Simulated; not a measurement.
# Sn2H6Pt: a trial structure relaxed, part 3 of 3

The task: take a trial cell of Sn2H6Pt to zero force and stress.

DFT PBE, scalar-relativistic, plane waves, PAW. The steps go on from the part before.

**4. Final relaxation**

The end of the coarse run is made exact in the group found at a tolerance of 0.06 Å and reduced to its primitive cell.

input.yaml reads:

```yaml
crystal:
  lattice:
    - [0.0, 3.8997941398, 3.8997941398]
    - [3.8997941398, 0.0, 3.8997941398]
    - [3.8997941398, 3.8997941398, 0.0]
  atoms:
    - { symbol: Sn, position: [0.25, 0.25, 0.25] }
    - { symbol: Sn, position: [0.75, 0.75, 0.75] }
    - { symbol: H, position: [0.7827740156, 0.2172259844, 0.2172259844] }
    - { symbol: H, position: [0.2172259844, 0.7827740156, 0.7827740156] }
    - { symbol: H, position: [0.2172259844, 0.7827740156, 0.2172259844] }
    - { symbol: H, position: [0.7827740156, 0.2172259844, 0.7827740156] }
    - { symbol: H, position: [0.2172259844, 0.2172259844, 0.7827740156] }
    - { symbol: H, position: [0.7827740156, 0.7827740156, 0.2172259844] }
    - { symbol: Pt, position: [0.0, 0.0, 0.0] }
basis:
  ecutwfc: 420
kpoints:
  mp_grid: { grid: [8, 8, 8] }
hamiltonian:
  xc: pbe
scf:
  occupations: { method: gaussian, width: 0.1 }
output:
  forces: true
  stress: true
  eigenvalues: true
relax:
  adjacent_minimum: "off"
  f_tol: 0.01
  max_steps: 80
  cell: { stress_tol: 0.05 }
```

Launch:

```bash
$ dft run input.yaml --threads 1 --pin off --max-ram 2048MiB --backend cpu --events-out ev --progress --plain --runs-dir out
```

The log of the run:

```text
Warning: RAYON_NUM_THREADS=1 ignored (pool sized by the plan → 1); use --threads N
Engine: dft, x86_64-unknown-linux-gnu
Pseudopotentials: kind: paw
Pseudopotential: Sn, paw, valence charge 14, recommended cutoff 420 eV (normal), Sn.paw
Pseudopotential: H, paw, valence charge 1, recommended cutoff 420 eV (normal), H.paw
Pseudopotential: Pt, paw, valence charge 18, recommended cutoff 420 eV (normal), Pt.paw
Functional definition: PBE
  parameter kappa = 0.804
  parameter beta = 0.06672455060314922
  exchange = pbe_x(kappa = kappa, mu = beta*pi^2/3)
  correlation = pbe_c(beta = beta)
Crystal: 9 atoms, lattice volume = 118.619 Å³
Basis set: ecut = 420 eV, 2277 PW (Γ), exchange–correlation on 80×80×80 points (8 copies of the dense FFT grid, shifted against one another)
Bands: 35, of which v1, the nominal top of the filled ones, is band 26 counted from 1 (25 counted from 0)
Symmetry: 48 space group operations
Space group: Fm-3m (ITA 225), of the structure as read, at distance tolerance 4.9e-5 Å
k-points: 29 of 512
Non-local potential: Sn, projectors of the file, l = 0: 2, l = 1: 2, l = 2: 2, l = 3: 2
Non-local potential: H, projectors of the file, l = 0: 2, l = 1: 1
Non-local potential: Pt, projectors of the file, l = 0: 3, l = 1: 2, l = 2: 2, l = 3: 1
PAW form: soft (Blöchl's): semilocal exchange-correlation on the pseudo side does not see the compensation charge
PAW one-centre angular grid: Sn, 590 points (default); XC on 64 Gauss nodes
PAW one-centre angular grid: H, 110 points (default); XC on 64 Gauss nodes
PAW one-centre angular grid: Pt, 590 points (default); XC on 64 Gauss nodes
Initial density: superposition of atomic densities (neutral atoms: chi_scale 0, normalization atom), corrected by the library's trained network
Initial wavefunctions: pseudopotential atomic-orbital guess
Functional: x = pbe(κ = 0.804, μ = 0.2195149727645171), c = pbe(β = 0.06672455060314922)
SCF iter   1: F=—  HF=-24663.664617 eV  |F-HF|=—  |Δ(HF+E_count)|=         —  Δρ=6.48e-3  dr2=6.37e-2  ethr=1.77e-3  ⟨swp⟩=8.1  Hψ=4643  notcnv=0
preconditioner: auto → LDOS  [metal: Δε(μ)=0.049 eV  Ē_g=16.144 eV  σ=0.100 eV  W_gap=0.26  n_scr=26 (ndim 8)  ℏωp=22.6 eV  f_vac=0.032  D(μ)=3.01/eV (n_scr^D=14)  β→1.0]
SCF iter   2: F=—  HF=-24663.654097 eV  |F-HF|=—  |Δ(HF+E_count)|=   1.05e-2  Δρ=1.44e-3  dr2=3.05e-3  ethr=1.22e-4  ⟨swp⟩=2.0  Hψ=1704  notcnv=0  defer=2
SCF iter   3: F=—  HF=-24663.653774 eV  |F-HF|=—  |Δ(HF+E_count)|=   3.23e-4  Δρ=9.21e-4  dr2=1.12e-3  ethr=5.86e-6  ⟨swp⟩=2.0  Hψ=1731  notcnv=0  defer=2
SCF iter   4: F=—  HF=-24663.653523 eV  |F-HF|=—  |Δ(HF+E_count)|=   2.51e-4  Δρ=1.09e-4  dr2=2.17e-5  ethr=2.15e-6  ⟨swp⟩=2.1  Hψ=1701  notcnv=0  defer=2
SCF iter   5: F=—  HF=-24663.653529 eV  |F-HF|=—  |Δ(HF+E_count)|=   5.92e-6  Δρ=3.70e-5  dr2=1.80e-6  ethr=4.18e-8  ⟨swp⟩=2.0  Hψ=1615  notcnv=0  defer=2
SCF iter   6: F=—  HF=-24663.653529 eV  |F-HF|=—  |Δ(HF+E_count)|=   3.33e-7  Δρ=1.32e-5  dr2=1.40e-7  ethr=3.46e-9  ⟨swp⟩=2.0  Hψ=1623  notcnv=0  defer=2
SCF iter   7: F=-24663.653529 eV  HF=-24663.653529 eV  |F-HF|=3.16e-9  |Δ(HF+E_count)|=   3.33e-8  Δρ=1.52e-6  dr2=1.62e-9  ethr=1.92e-10  ⟨swp⟩=9.0  Hψ=4435  notcnv=0
SCF 1 converged in 7 iterations: F = -24663.653529 eV  dr2 = 1.62e-9
relax step   1: F+E_penalty+E_count = -24663.65352895 eV  Δ(F+E_penalty+E_count) = +0.000e0 eV  max|allowed force component| = 3.089e-2 eV/Å  Δτ_max = 0.0000 Å  P = +0.046 GPa  Ω = 118.619 Å³  (7 SCF iters, dr2 threshold 1.00e-7 eV, accepted)
Crystal: 9 atoms, lattice volume = 118.066 Å³
Initial density: handed on by an earlier stage of this run
Initial wavefunctions: those handed on with the density
iter 1 solved again at ethr=1.37e-6 eV; its pass at ethr=3.10e-3 eV (dr2=7.12e-4 eV) is discarded
SCF iter   1: F=—  HF=-24663.654584 eV  |F-HF|=—  |Δ(HF+E_count)|=         —  Δρ=6.37e-4  dr2=7.64e-4  ethr=1.37e-6  ⟨swp⟩=2.0  Hψ=4839  notcnv=0
preconditioner: auto → LDOS  [metal: Δε(μ)=0.049 eV  Ē_g=16.155 eV  σ=0.100 eV  W_gap=0.26  n_scr=26 (ndim 8)  ℏωp=22.7 eV  f_vac=0.028  D(μ)=3.06/eV (n_scr^D=14)  β→1.0]
SCF iter   2: F=—  HF=-24663.654451 eV  |F-HF|=—  |Δ(HF+E_count)|=   1.33e-4  Δρ=1.64e-4  dr2=5.90e-5  ethr=1.37e-6  ⟨swp⟩=2.0  Hψ=1194  notcnv=0
SCF iter   3: F=—  HF=-24663.654440 eV  |F-HF|=—  |Δ(HF+E_count)|=   1.10e-5  Δρ=5.79e-5  dr2=3.68e-6  ethr=1.13e-7  ⟨swp⟩=2.0  Hψ=1315  notcnv=0
SCF iter   4: F=—  HF=-24663.654438 eV  |F-HF|=—  |Δ(HF+E_count)|=   1.55e-6  Δρ=1.82e-5  dr2=5.65e-7  ethr=7.07e-9  ⟨swp⟩=2.0  Hψ=1777  notcnv=0
SCF iter   5: F=-24663.654438 eV  HF=-24663.654438 eV  |F-HF|=1.31e-8  |Δ(HF+E_count)|=   5.83e-8  Δρ=3.71e-6  dr2=2.20e-8  ethr=1.15e-10  ⟨swp⟩=3.6  Hψ=3997  notcnv=0
SCF 2 converged in 5 iterations: F = -24663.654438 eV  dr2 = 2.20e-8
relax step   2: F+E_penalty+E_count = -24663.65443840 eV  Δ(F+E_penalty+E_count) = -9.095e-4 eV  max|allowed force component| = 6.276e-3 eV/Å  Δτ_max = 0.0057 Å  P = +0.046 GPa  Ω = 118.066 Å³  energy of the carried Pulay correction = +4.326e-4 eV  (5 SCF iters, dr2 threshold 5.96e-8 eV, accepted)
Initial wavefunctions: pseudopotential atomic-orbital guess (no wavefunctions were taken with the density)
iter 1 solved again at ethr=4.66e-8 eV; its pass at ethr=3.10e-3 eV (dr2=2.42e-5 eV) is discarded
SCF iter   1: F=—  HF=-24663.654061 eV  |F-HF|=—  |Δ(HF+E_count)|=         —  Δρ=1.18e-5  dr2=4.18e-8  ethr=4.66e-8  ⟨swp⟩=4.1  Hψ=7327  notcnv=0
preconditioner: auto → LDOS  [metal: Δε(μ)=0.050 eV  Ē_g=16.158 eV  σ=0.100 eV  W_gap=0.27  n_scr=26 (ndim 8)  ℏωp=22.7 eV  f_vac=0.028  D(μ)=3.05/eV (n_scr^D=14)  β→1.0]
SCF iter   2: F=—  HF=-24663.654057 eV  |F-HF|=—  |Δ(HF+E_count)|=   3.75e-6  Δρ=1.55e-6  dr2=2.98e-9  ethr=8.04e-11  ⟨swp⟩=2.0  Hψ=1778  notcnv=0
SCF iter   3: F=—  HF=-24663.654057 eV  |F-HF|=—  |Δ(HF+E_count)|=  2.07e-10  Δρ=8.78e-7  dr2=9.62e-10  ethr=5.73e-12  ⟨swp⟩=2.0  Hψ=1660  notcnv=0
SCF iter   4: F=-24663.654057 eV  HF=-24663.654057 eV  |F-HF|=2.91e-11  |Δ(HF+E_count)|=  4.66e-10  Δρ=2.37e-7  dr2=8.10e-11  ethr=1.00e-12  ⟨swp⟩=4.9  Hψ=4603  notcnv=0
SCF 3 converged in 4 iterations: F = -24663.654057 eV  dr2 = 8.10e-11
relax step   3: F+E_penalty+E_count = -24663.65405715 eV  Δ(F+E_penalty+E_count) = +3.812e-4 eV  max|allowed force component| = 6.290e-3 eV/Å  Δτ_max = 0.0000 Å  P = +0.044 GPa  Ω = 118.066 Å³  stress off target by 4.43e-2 GPa  SCF on the basis re-selected at this cell (its energy is not comparable with the rows above)  (4 SCF iters)
basis re-selected at this cell: Δ(F+E_penalty+E_count) = +3.812e-4 eV, ΔP = -0.002 GPa vs the last step (what re-selecting the basis moved, of the pressure what is left beyond the Pulay correction that the steps carried, after the strain that the cell walked since its last selection, with what the two solves' SCF thresholds leave and, on support functions, any second-order correction that the steps lacked; it is no measure of the basis error at this ecutwfc). This SCF's stress stands 4.43e-2 GPa from its target on what of the cell is left free (relax.cell.stress_tol is 5.00e-2 GPa) and its largest allowed force component is 6.29e-3 eV/Å (relax.f_tol is 1.00e-2 eV/Å): within both
SCF converged after 4 iterations
Free energy (F): -24663.654057 eV
Harris-Foulkes:  -24663.654057 eV  (|F-HF|=2.91e-11)
Internal energy: -24663.638828 eV  (E = F + TS)
E sigma→0 (E₀):  -24663.646443 eV
Entropy (-TS):   -0.015229 eV (-1.692 meV/atom)
Fermi energy:    8.216381 eV
--- Per-component energies (eV) ---
  E_band       = -681.200719
  E_kinetic    = 1082.096646
  E_local      = -5162.204332  (includes V_loc(G=0)·N_el)
  E_nonlocal   = 137.726009
  E_hartree    = 2405.221742
  E_xc         = -1080.864417
  E_vxc        = -563.520347  (∫ρ·V_xc dr)
  E_paw        = -17718.629537  (= ΣΔE_a)
  E_vpaw       = -985.736374  (= ΣTr[D̂ρ^β])
  E_aug_tail   = -0.006397  (compensation charges beyond the density's cutoff)
  E_ewald      = -4326.978542
  E_smearing   = -0.015229  (= −TS)
  E_closure    = 0.000000  (closes the sum)
  Σ components = -24663.654057   (vs F -24663.654057, Δ=0.00e0)
--- Forces (eV/Å), atoms counted from 1 ---
  atom   1  Sn     0.00000000    -0.00000000    -0.00000000
  atom   2  Sn    -0.00000000     0.00000000     0.00000000
  atom   3  H      0.00629024    -0.00000000    -0.00000000
  atom   4  H     -0.00629024     0.00000000     0.00000000
  atom   5  H      0.00000000     0.00629024    -0.00000000
  atom   6  H     -0.00000000    -0.00629024     0.00000000
  atom   7  H      0.00000000     0.00000000     0.00629024
  atom   8  H     -0.00000000     0.00000000    -0.00629024
  atom   9  Pt    -0.00000000     0.00000000    -0.00000000
  max |Σ_I F_I| component: 1.06e-17 eV/Å
--- Stress (GPa, compression-positive) ---
        0.044260      -0.000000      -0.000000
       -0.000000       0.044260      -0.000000
       -0.000000      -0.000000       0.044260
  P = ⅓ Tr σ = 0.0443 GPa (0.443 kbar)
--- Band table (eV; the first three rows and the last of 29) ---
  k-point 0: bands = ["-91.9024", "-46.1147", "-46.1147", "-46.1147", "-14.3361", "-14.3361", "-14.3160", "-14.3160", "-14.3160", "-14.2948", "-14.2948", "-14.2948", "-14.2831", "-14.2831", "-2.9053", "0.7853", "0.7853", "2.2266", "3.1739", "3.1739", "3.1739", "4.0509", "4.0509", "4.0509", "4.3667", "7.7941", "7.7941", "7.7941", "8.9840", "8.9840", "8.9840", "10.8097", "10.8097", "11.4853", "17.6194"]
  k-point 1: bands = ["-91.9024", "-46.1147", "-46.1147", "-46.1147", "-14.3341", "-14.3341", "-14.3153", "-14.3151", "-14.3151", "-14.2955", "-14.2955", "-14.2955", "-14.2851", "-14.2851", "-2.7939", "0.7699", "0.7699", "1.8253", "3.1800", "3.1800", "3.2223", "3.5467", "4.0391", "4.0391", "4.8055", "7.9166", "7.9166", "8.2029", "8.7594", "8.7594", "9.1260", "11.1654", "11.1654", "11.9099", "16.8303"]
  k-point 2: bands = ["-91.9024", "-46.1147", "-46.1147", "-46.1147", "-14.3283", "-14.3283", "-14.3132", "-14.3126", "-14.3126", "-14.2976", "-14.2976", "-14.2975", "-14.2908", "-14.2908", "-2.4675", "0.7315", "0.7315", "1.0147", "2.5100", "3.2264", "3.2264", "3.9698", "3.9717", "3.9717", "4.9130", "8.1223", "8.1223", "8.5598", "8.5598", "8.9828", "9.8415", "11.7550", "11.7550", "12.9301", "15.7768"]
  k-point 28: bands = ["-91.9024", "-46.1147", "-46.1147", "-46.1147", "-14.3234", "-14.3234", "-14.3125", "-14.3103", "-14.3040", "-14.3040", "-14.2993", "-14.2983", "-14.2954", "-14.2954", "-0.5915", "-0.0841", "-0.0841", "0.4172", "0.7767", "2.7389", "3.4372", "3.4372", "3.6356", "5.2977", "5.2977", "8.1591", "8.3709", "10.0534", "10.0534", "10.5763", "11.1161", "11.2713", "11.7153", "15.1329", "15.1329"]
--- Relaxed structure (2 steps of the walk, 2 accepted, 1 SCFs on fresh bases) ---
  F+E_penalty+E_count = -24663.65405715 eV   max|allowed force component| = 6.290e-3 eV/Å   (the final SCF, on the basis selected at the relaxed cell)
  cell:  # Å, volume = 118.0655 Å³
    - [2.8661467685037693e-35, 3.89371706516799, 3.89371706516799]
    - [3.89371706516799, -2.6750703172701844e-34, 3.89371706516799]
    - [3.89371706516799, 3.89371706516799, -1.1146126321959103e-34]
  atoms:
    - { symbol: Sn, position: [0.24999999999999997, 0.24999999999999997, 0.24999999999999997] }
    - { symbol: Sn, position: [0.7499999999999999, 0.7499999999999999, 0.7499999999999999] }
    - { symbol: H, position: [0.7820390424196056, 0.21796095758039424, 0.2179609575803943] }
    - { symbol: H, position: [0.21796095758039413, 0.7820390424196058, 0.7820390424196058] }
    - { symbol: H, position: [0.21796095758039424, 0.7820390424196056, 0.2179609575803943] }
    - { symbol: H, position: [0.7820390424196058, 0.21796095758039413, 0.7820390424196058] }
    - { symbol: H, position: [0.21796095758039424, 0.21796095758039424, 0.7820390424196056] }
    - { symbol: H, position: [0.7820390424196058, 0.7820390424196058, 0.21796095758039413] }
    - { symbol: Pt, position: [9.8849860262725e-20, -1.2037062152420224e-35, -4.942493013136254e-20] }
```

Run time: 11 s. Hardware: 1 thread of Intel Xeon 6975P-C (Granite Rapids), shared host; peak memory 0.48 GiB.

Step by step:

```csv
step,E - E(step 1) (eV/cell),largest force component (eV/Å),pressure (GPa),volume (Å³)
1,0.0000,0.0309,0.05,118.62
2,-0.0009,0.0063,0.05,118.07
3,-0.0005,0.0063,0.04,118.07
```

Step 1 is the start. Step 3 repeats the geometry before it on a plane-wave basis chosen anew for that cell, so its energy need not be comparable with the rows above.

Lengths and angles in the start's conventional setting:

|  | before | after | change |
| --- | --- | --- | --- |
| a (Å) | 7.800 | 7.787 | -0.2 % |
| b (Å) | 7.800 | 7.787 | -0.2 % |
| c (Å) | 7.800 | 7.787 | -0.2 % |
| volume (Å³/atom) | 13.18 | 13.12 | -0.5 % |
| shortest distance (Å) | 1.694 | 1.697 | +0.2 % |
| space group (0.01 Å) | Fm-3m | Fm-3m | same |

The run keeps the 48 symmetry operations of the start, so it could not have lowered the symmetry.

**5. Changing settings: scf.algorithm direct_min, dr2_threshold 1.0e-08, lower_state_search standard**

input.yaml reads:

```yaml
crystal:
  lattice:
    - [0.0, 3.8937170652, 3.8937170652]
    - [3.8937170652, 0.0, 3.8937170652]
    - [3.8937170652, 3.8937170652, 0.0]
  atoms:
    - { symbol: Sn, position: [0.25, 0.25, 0.25] }
    - { symbol: Sn, position: [0.75, 0.75, 0.75] }
    - { symbol: H, position: [0.7820390424, 0.2179609576, 0.2179609576] }
    - { symbol: H, position: [0.2179609576, 0.7820390424, 0.7820390424] }
    - { symbol: H, position: [0.2179609576, 0.7820390424, 0.2179609576] }
    - { symbol: H, position: [0.7820390424, 0.2179609576, 0.7820390424] }
    - { symbol: H, position: [0.2179609576, 0.2179609576, 0.7820390424] }
    - { symbol: H, position: [0.7820390424, 0.7820390424, 0.2179609576] }
    - { symbol: Pt, position: [0.0, 0.0, 0.0] }
basis:
  ecutwfc: 420
kpoints:
  mp_grid: { grid: [8, 8, 8] }
hamiltonian:
  xc: pbe
scf:
  occupations: { method: gaussian, width: 0.1 }
  algorithm: direct_min
  convergence: { dr2_threshold: 1.0e-08 }
  lower_state_search: standard
output:
  forces: true
  eigenvalues: true
  stress: true
```

Launch:

```bash
$ dft run input.yaml --threads 1 --pin off --max-ram 2048MiB --backend cpu --events-out ev --progress --plain --runs-dir out
```

The log of the run, shortened:

```text
Warning: output.stress: scf.convergence.dr2_threshold = 1e-8 eV is looser than the 9e-10 eV advised for a printed stress (1e-10 eV for each atom of the cell: 9). What an SCF threshold leaves in a stress goes as its square root, and in the free energy as the threshold itself, and one [...]
Warning: RAYON_NUM_THREADS=1 ignored (pool sized by the plan → 1); use --threads N
[...]
[... 3 set-up lines as earlier in the session ...]
[...]
  atom   2  Sn    -0.00000000     0.00000000    -0.00000000
  atom   3  H      0.00628636     0.00000000     0.00000000
  atom   4  H     -0.00628636    -0.00000000     0.00000000
  atom   5  H     -0.00000000     0.00628636     0.00000000
  atom   6  H      0.00000000    -0.00628636    -0.00000000
  atom   7  H      0.00000000    -0.00000000     0.00628636
  atom   8  H      0.00000000    -0.00000000    -0.00628636
[...]
--- Stress (GPa, compression-positive) ---
        0.044276       0.000000      -0.000000
        0.000000       0.044276       0.000000
       -0.000000       0.000000       0.044276
  P = ⅓ Tr σ = 0.0443 GPa (0.443 kbar)
--- Band table (eV; the first three rows and the last of 29) ---
[...]
```

It took 15 s on 1 thread of Intel Xeon 6975P-C (Granite Rapids), shared host; peak memory 0.59 GiB.

```csv
run,ending,energy change,pressure (GPa),gap (eV),force (eV/Å),cycles,time
step 4,converged,0,0.0,0.00,0.01,-,11 s
variant,converged,0.0 meV/atom,0.0,0.00,0.01,7,15 s
```

The changed input (solver, convergence setting and search for lower states) leaves the energy the same to the digits printed.

**6. What came out**

What follows sums up all 3 parts. Changes of volume or cell count from the first structure of part 1.

| quantity | value |
| --- | --- |
| symmetry at the end (tolerance 0.05 Å) | space group Fm-3m (No. 225) |
| conventional cell | a = 7.787 Å, b = 7.787 Å, c = 7.787 Å, α = 90.00°, β = 90.00°, γ = 90.00° |
| volume | 13.12 Å³/atom |
| energy over the elements (uncorrected; H, N, O, F and Cl as molecules), grey Sn | +0.34 eV/atom |
| gap on the mesh | none (metal) |

In words: The space group Fm-3m (No. 225) is kept, and the volume per atom shrinks by 22.7 % from the first guess. The formation energy is positive, so the separate elements lie lower. No finished test with a distortion of lower symmetry is shown, so the end may be a saddle point. Spin-orbit coupling is left out for Pt.
